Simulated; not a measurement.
# H2SeO3: the cost of one run

Computed with an electronic-structure code (DFT PBE, scalar-relativistic, plane waves, PAW, unless a step's input says otherwise).

6 further runs of the same task are left out: 1 that didn't finish, 5 set aside as unsound or not needed.

## 1. The structure to begin with

Symmetry: P-3m1, No. 164, trigonal system. Conventional cell: a = 3.690 Å, b = 3.690 Å, c = 5.896 Å, α = 90.00°, β = 90.00°, γ = 120.00°. H (site symmetry 3m) has 4 O at 2.21 to 2.32 Å as nearest neighbours. Se (site symmetry -3m) has 6 H at 2.60 Å and 8 O at 2.95 to 2.98 Å as nearest neighbours. O (site symmetry 3m) has 4 H at 2.21 to 2.32 Å and 3 O at 2.30 Å as nearest neighbours. O (site symmetry -3m) is surrounded by 6 O at 2.30 Å and 6 H at 2.58 Å.

Structure file:

```
H Se O
1.0
     3.68956    0.00000    0.00000
    -1.84478    3.19525    0.00000
     0.00000    0.00000    5.89635
H Se O
2 1 3
Direct
  0.33333 0.66667 0.25328
  0.66667 0.33333 0.74672
  0.00000 0.00000 0.00000
  0.33333 0.66667 0.64700
  0.66667 0.33333 0.35300
  0.00000 0.00000 0.50000
```

This is candidate A: Li3CeBi2 type (P-3m1, No. 164).

(A quick probe on a coarse mesh, which set the mesh and smearing, is not shown.)

## 3. A loose first relaxation (candidate A)

input.yaml reads:

```yaml
crystal:
  lattice:
    - [3.6895560873, 0.0, 0.0]
    - [-1.8447780437, 3.1952493003, 0.0]
    - [0.0, 0.0, 5.8963521931]
  atoms:
    - { symbol: H, position: [0.3333333333, 0.6666666667, 0.25328], spin: -0.15 }
    - { symbol: H, position: [0.6666666667, 0.3333333333, 0.74672], spin: -0.15 }
    - { symbol: Se, position: [0.0, 0.0, 0.0], spin: 0.56 }
    - { symbol: O, position: [0.3333333333, 0.6666666667, 0.647], spin: 1.48 }
    - { symbol: O, position: [0.6666666667, 0.3333333333, 0.353], spin: 1.48 }
    - { symbol: O, position: [0.0, 0.0, 0.5], spin: 1.82 }
basis:
  ecutwfc: 420
kpoints:
  mp_grid: { grid: [6, 6, 4] }
hamiltonian:
  xc: pbe
scf:
  occupations: { method: gaussian, width: 0.1 }
  lower_state_search: "off"
output:
  forces: true
  stress: true
  eigenvalues: true
  populations: true
magnetization:
  spin_polarized: true
relax:
  adjacent_minimum: "off"
  f_tol: 0.04
  max_steps: 70
  cell: { stress_tol: 0.4 }
```

The run is started by

```
> dft run input.yaml --threads 1 --pin off --max-ram 2560MiB --backend cpu --events-out ev --progress --plain --runs-dir out
```

Q: Estimate wall time and peak memory on 1 thread of Arm Neoverse V1, shared host.

About 4.1 min, with a peak of 0.38 GiB.
